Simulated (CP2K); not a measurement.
# AlSi3H6Cl (SMILES [AlH2][Si]1(Cl)[SiH2][SiH2]1) at IPEA1-xTB

Aim: the vertical ionisation energy of AlSi3H6Cl at IPEA1-xTB, from 2 runs. 

The results are computed with CP2K 2026.2.

5 further runs of the same task are left out: 1 that didn't finish, 4 set aside as unsound or not needed.

### Step 1. The molecule

AlSi3H6Cl: 11 atoms, total charge 0, spin state singlet. As SMILES, `[AlH2][Si]1(Cl)[SiH2][SiH2]1`. The shape comes from a force field and isn't a relaxed structure.

Bond lengths: Al1–Si2 2.310 Å, Si2–Cl3 2.067 Å, Si2–Si4 2.162 Å, Si2–Si5 2.241 Å, Si4–Si5 2.196 Å, Al1–H6 1.669 Å, Al1–H7 1.595 Å, Si4–H8 1.502 Å, Si4–H9 1.517 Å, Si5–H10 1.429 Å, Si5–H11 1.480 Å. Some angles: Al1–Si2–Cl3 120.9°, Al1–Si2–Si4 114.7°, Al1–Si2–Si5 118.6°, Cl3–Si2–Si4 110.9°, Cl3–Si2–Si5 116.1°, Si4–Si2–Si5 59.8°, Si2–Si4–Si5 61.9°, Si2–Si5–Si4 58.3°, Si2–Al1–H6 119.9°, Si2–Al1–H7 122.8°.

### Step 2. Energy and forces at IPEA1-xTB

calc.inp

```
&GLOBAL
   PROJECT calc
   RUN_TYPE ENERGY_FORCE
   PRINT_LEVEL MEDIUM
&END GLOBAL

&FORCE_EVAL
   METHOD QUICKSTEP
   &DFT
      &QS
         METHOD XTB
         EPS_DEFAULT 1.0E-10
         &XTB
            GFN_TYPE TBLITE
            &TBLITE
               METHOD IPEA1
            &END TBLITE
            CHECK_ATOMIC_CHARGES F
         &END XTB
      &END QS
      &POISSON
         PERIODIC NONE
         POISSON_SOLVER ANALYTIC
      &END POISSON
      &SCF
         SCF_GUESS ATOMIC
         EPS_SCF 1.0E-07
         MAX_SCF 150
         ADDED_MOS 4
         &DIAGONALIZATION
            ALGORITHM STANDARD
         &END DIAGONALIZATION
         &MIXING
            METHOD DIRECT_P_MIXING
            ALPHA 0.4
         &END MIXING
         &SMEAR ON
            METHOD FERMI_DIRAC
            ELECTRONIC_TEMPERATURE [K] 300
         &END SMEAR
      &END SCF
      &PRINT
         &MOMENTS
            PERIODIC F
            REFERENCE COM
            MAX_MOMENT 1
         &END MOMENTS
         &MO ON
            ENERGIES T
            OCCUPATION_NUMBERS T
            NDIGITS 6
            &EACH
               QS_SCF 0
            &END EACH
            ADD_LAST NUMERIC
         &END MO
         &HIRSHFELD OFF
         &END HIRSHFELD
      &END PRINT
   &END DFT
   &SUBSYS
      &CELL
         ABC 14.1 15.9 14.9
         PERIODIC NONE
      &END CELL
      &COORD
         Al     0.190600     2.084100    -1.123200
         Si     0.614900     0.412600     0.413500
         Cl     1.765300     0.781900     2.091100
         Si    -1.095100    -0.815200     0.905900
         Si     0.524700    -1.719700    -0.269800
         H     -0.924300     3.275400    -0.769700
         H      0.892500     2.141400    -2.554400
         H     -2.315900    -0.496400     0.090900
         H     -1.221000    -1.240300     2.356200
         H      0.258200    -1.866700    -1.666200
         H      1.375300    -2.614100     0.546300
      &END COORD
      &TOPOLOGY
         &CENTER_COORDINATES
         &END CENTER_COORDINATES
      &END TOPOLOGY
   &END SUBSYS
   &PRINT
      &FORCES ON
      &END FORCES
   &END PRINT
&END FORCE_EVAL
```

On the command line:

```
OMP_NUM_THREADS=1 cp2k.psmp calc.inp > calc.out
```

The log of the run:

```text
CP2K| version string:                                       CP2K version 2026.2
 CP2K| Input file name                                                  calc.inp

 GLOBAL| Basis set file name                                           BASIS_SET
 GLOBAL| Potential file name                                           POTENTIAL
 GLOBAL| Coordinate file name                                      __STD_INPUT__
 GLOBAL| Method name                                                        CP2K
 GLOBAL| Project name                                                       calc
 GLOBAL| Run type                                                   ENERGY_FORCE
 GLOBAL| FFT library                                                       FFTW3
 GLOBAL| Diagonalization library                                       ScaLAPACK
 GLOBAL| Global print level                                               MEDIUM
 GLOBAL| Total number of message passing processes                             1
 GLOBAL| Number of threads for this process                                    1
 GLOBAL| CPU model name            Intel(R) Xeon(R) Platinum 8375C CPU @ 2.90GHz

 CELL| Volume [angstrom^3]:                                          3340.431000
 CELL| Vector a [angstrom]:      14.100     0.000     0.000   |a| =    14.100000
 CELL| Vector b [angstrom]:       0.000    15.900     0.000   |b| =    15.900000
 CELL| Vector c [angstrom]:       0.000     0.000    14.900   |c| =    14.900000
 CELL| Angle (b,c), alpha [degree]:                                    90.000000
 CELL| Angle (a,c), beta  [degree]:                                    90.000000
 CELL| Angle (a,b), gamma [degree]:                                    90.000000
 CELL| Numerically orthorhombic:                                             YES
 CELL| Periodicity                                                          NONE

 GENERATE|  Preliminary Number of Bonds generated:                             0
 GENERATE|  Achieved consistency in connectivity generation.

                  #####   #####        #     #   #     #       #
                 #     # #     #      #    ##### #     #   # #####  ####
                 #     # #           #       #   ###   #       #   #    #
                 #     #  #####     #        #   #  #  #   #   #   ######
                 #   # #       #   #         #   #   # #   #   #   #
                 #    #  #     #  #          #   #  #  # # #   #    #   #
                  #### #  #####  #           #   ###   ##  #   #     ###

                                   IPEA1-xTB
                                 Version 0.0

 xTB| Parameter file                                             xTB1_parameters
 xTB| Basis expansion STO-NG                                                   6
 xTB| Basis expansion STO-NG for Hydrogen                                      4
 xTB| Repulsive pair potential accuracy                               0.1000E-09
 xTB| Repulsive enhancement factor                                      0.000000
 xTB| Halogen interaction potential                                            T
 xTB| Halogen interaction potential cutoff radius                         20.000
 xTB| Nonbonded interactions                                                   F
 xTB| vdW potential type:                                              DFTD3(BJ)
 xTB| D3 Dispersion: Parameter                                         dftd3.dat
 xTB| Huckel constants ks kp kd                        1.850     2.250     2.000
 xTB| Huckel constants ksp k2sh                                  2.080     2.850
 xTB| Mataga-Nishimoto exponent                                            2.000
 xTB| Repulsion potential exponent                                         1.500
 xTB| Coordination number scaling kcn(s) kcn(p) kc     0.006    -0.003    -0.005
 xTB| Electronegativity scaling                                           -0.007
 xTB| Halogen potential scaling kxr kx2                          1.300     0.440
 xTB| SCC mixer:                                                       AUTO
 xTB| tblite accuracy:                                                 1.000E+00
 xTB| tblite SCC mixer damping:                                            0.400
 xTB| tblite SCC mixer iterations:                                           250
 xTB| tblite SCC mixer memory:                                               250
 xTB| tblite SCC mixer solver:                                         GVD
 xTB| tblite SCC mixer omega0:                                         1.000E-02
 xTB| tblite SCC mixer min weight:                                     1.000E+00
 xTB| tblite SCC mixer max weight:                                     1.000E+05
 xTB| tblite SCC mixer weight factor:                                  1.000E-02

 ATOMIC KIND INFORMATION

  1. Atomic kind: Al                                    Number of atoms:       1

     Orbital Basis Set                                                 Al_STO-6G

       Number of orbital shell sets:                                           3
       Number of orbital shells:                                               3
       Number of primitive Cartesian functions:                               16
       Number of Cartesian basis functions:                                   10
       Number of spherical basis functions:                                    9
       Norm type:                                                              3

     AE Potential information for                                      Aluminium
       Gaussian exponent of the core charge distribution:               1.436369
       Electronic configuration (s p d ...):                       2   1   0   0

[... 97 lines left out ...]
 PW_GRID|   Bounds   2             -7       7                Points:          15
 PW_GRID|   Bounds   3             -7       7                Points:          15
 PW_GRID| Volume element (a.u.^3)   8.349         Volume (a.u.^3)     22542.3460
 PW_GRID| Grid span                                                    FULLSPACE

 POISSON| Solver                                                        ANALYTIC
 POISSON| Periodicity                                                       NONE

 Extrapolation method: initial_guess

 Number of electrons:                                                         28
 Number of occupied orbitals:                                                 14
 Number of molecular orbitals:                                                57

 Number of orbital functions:                                                 57
 Number of independent orbital functions:                                     57

 SCF WAVEFUNCTION OPTIMIZATION

  Step     Update method      Time    Convergence         Total energy    Change
  ------------------------------------------------------------------------------
     1 TBLite/Diag 0.40E+00    0.0     0.25924120       -14.6482789312 -1.46E+01
     2 TBLite/Diag 0.40E+00    0.0     0.10996571       -14.6892262988 -4.09E-02
     3 TBLite/Diag 0.40E+00    0.0     0.01970769       -14.6899298573 -7.04E-04
     4 TBLite/Diag 0.40E+00    0.0     0.00695962       -14.6900038194 -7.40E-05
     5 TBLite/Diag 0.40E+00    0.0     0.00192985       -14.6900129152 -9.10E-06
     6 TBLite/Diag 0.40E+00    0.0     0.00048781       -14.6900131761 -2.61E-07
     7 TBLite/Diag 0.40E+00    0.0     0.00015855       -14.6900132734 -9.74E-08
     8 TBLite/Diag 0.40E+00    0.0     0.00003847       -14.6900132762 -2.72E-09
     9 TBLite/Diag 0.40E+00    0.0     0.00000702       -14.6900132763 -1.52E-10
    10 TBLite/Diag 0.40E+00    0.0     0.00000363       -14.6900132763 -1.69E-11
    11 TBLite/Diag 0.40E+00    0.0     0.00000133       -14.6900132763 -1.89E-12
    12 TBLite/Diag 0.40E+00    0.0     0.00000044       -14.6900132763 -6.06E-13
    13 TBLite/Diag 0.40E+00    0.0     0.00000005       -14.6900132763 -5.33E-15

  *** SCF run converged in    13 steps ***

  Core Hamiltonian energy:                                    -14.83670411235405
  Repulsive potential energy:                                   0.13780412657391
  Electrostatic energy:                                         0.01458665779718
  Self-consistent dispersion energy:                            0.00000000000000
  Non-self consistent dispersion energy:                       -0.00569994835979
  Correction for halogen bonding:                               0.00000000000000
  Electronic entropic energy:                                  -0.00000000000000
  Fermi energy:                                                -0.33807897276078

  Total energy:                                               -14.69001327634274
  Total energy (extrapolated to T->0):                        -14.69001327634274

 MULLIKEN POPULATION ANALYSIS

  # Atom   Element   Kind        Atomic population                    Net charge
       1     Al         1                 2.736194                      0.263806
       2     Si         2                 3.913019                      0.086981
       4     Si         2                 3.979823                      0.020177
[... 7 lines of this table left out ...]
      11     H          4                 1.012632                     -0.012632
 # Total charge                          28.000000                     -0.000000

 TB_DIPOLE| Dipole type                                             non-periodic
 TB_DIPOLE| Ref. Point [Bohr]      14.67208910      14.68972849      15.14782446
 TB_DIPOLE| Moment [a.u.]          -0.03220628      -0.28055587      -0.13261058
 TB_DIPOLE| Moment [Debye]         -0.08186020      -0.71310182      -0.33706244
 TB_DIPOLE| Derivative [a.u.]       0.00000000       0.00000000       0.00000000

 MO| EIGENVALUES AND OCCUPATION NUMBERS
 MO|
 MO|  Index      Eigenvalue [a.u.]        Eigenvalue [eV]             Occupation
 MO|      1              -0.955036             -25.987847               2.000000
 MO|      2              -0.754738             -20.537461               2.000000
 MO|      3              -0.636202             -17.311936               2.000000
[... 53 lines of this table left out ...]
 MO|     57               6.192309             168.501306               0.000000
 MO| Sum:                                                              28.000000
 MO| E(Fermi):           -0.338079 a.u.         -9.199597 eV
 MO| Band gap:            0.074454 a.u.          2.025989 eV

 ENERGY| Total FORCE_EVAL ( QS ) energy [hartree]            -14.690013276342743

 FORCES| Atomic forces [hartree/bohr]
 FORCES|   Atom     x               y               z               |f|
 FORCES|      1 -6.29530930E-03  3.09905426E-02 -1.18680451E-02   3.37771393E-02
 FORCES|      2  5.98642418E-02  6.10462987E-02  1.70474830E-02   8.71836838E-02
 FORCES|      3 -4.23298271E-03  1.34698635E-04 -1.29428359E-02   1.36181235E-02
[... 8 lines of this table left out ...]
 FORCES| Sum    -1.81278603E-16 -6.15826834E-17  3.50414142E-16
 FORCES| Total atomic force                                       3.99304933E-16

 MEMORY| Estimated peak process memory [MiB]                                 193

 -------------------------------------------------------------------------------
 ----                             MULTIGRID INFO                            ----
 -------------------------------------------------------------------------------
 total grid count     :          3540              cutoff [a.u.]            1.00

 -------------------------------------------------------------------------------
 -                                                                             -
 -                                T I M I N G                                  -
 -                                                                             -
 -------------------------------------------------------------------------------
 SUBROUTINE                       CALLS  ASD         SELF TIME        TOTAL TIME
                                MAXIMUM       AVERAGE  MAXIMUM  AVERAGE  MAXIMUM
 CP2K                                 1  1.0    0.004    0.004    0.057    0.057
 qs_forces                            1  2.0    0.000    0.000    0.047    0.047
 qs_energies                          1  3.0    0.000    0.000    0.038    0.038
 scf_env_do_scf                       1  4.0    0.000    0.000    0.032    0.032
 scf_env_do_scf_inner_loop           13  5.0    0.001    0.001    0.031    0.031
 qs_scf_new_mos                      13  6.0    0.000    0.000    0.027    0.027
 cp_dbcsr_plus_fm_fm_t               15  7.9    0.000    0.000    0.013    0.013
 calculate_dm_sparse                 14  7.0    0.000    0.000    0.012    0.012
 eigensolver                         14  7.0    0.000    0.000    0.009    0.009
 dbcsr_multiply_generic              15  8.9    0.000    0.000    0.009    0.009
 cp_fm_syevd                         14  8.0    0.000    0.000    0.007    0.007
 rebuild_ks_matrix                   14  6.8    0.000    0.000    0.006    0.006
 build_tblite_ks_matrix              14  7.8    0.006    0.006    0.006    0.006
 copy_dbcsr_to_fm                    27  7.4    0.000    0.000    0.006    0.006
 cp_fm_syevd_base                    14  9.0    0.006    0.006    0.006    0.006
 -------------------------------------------------------------------------------

 -------------------------------------------------------------------------------
```

Wall time 1 s (1 thread of Intel Xeon Platinum 8375C at 2.90GHz (Ice Lake), shared host); peak memory 0.19 GiB.

(Part 1 of 2 ends here.)
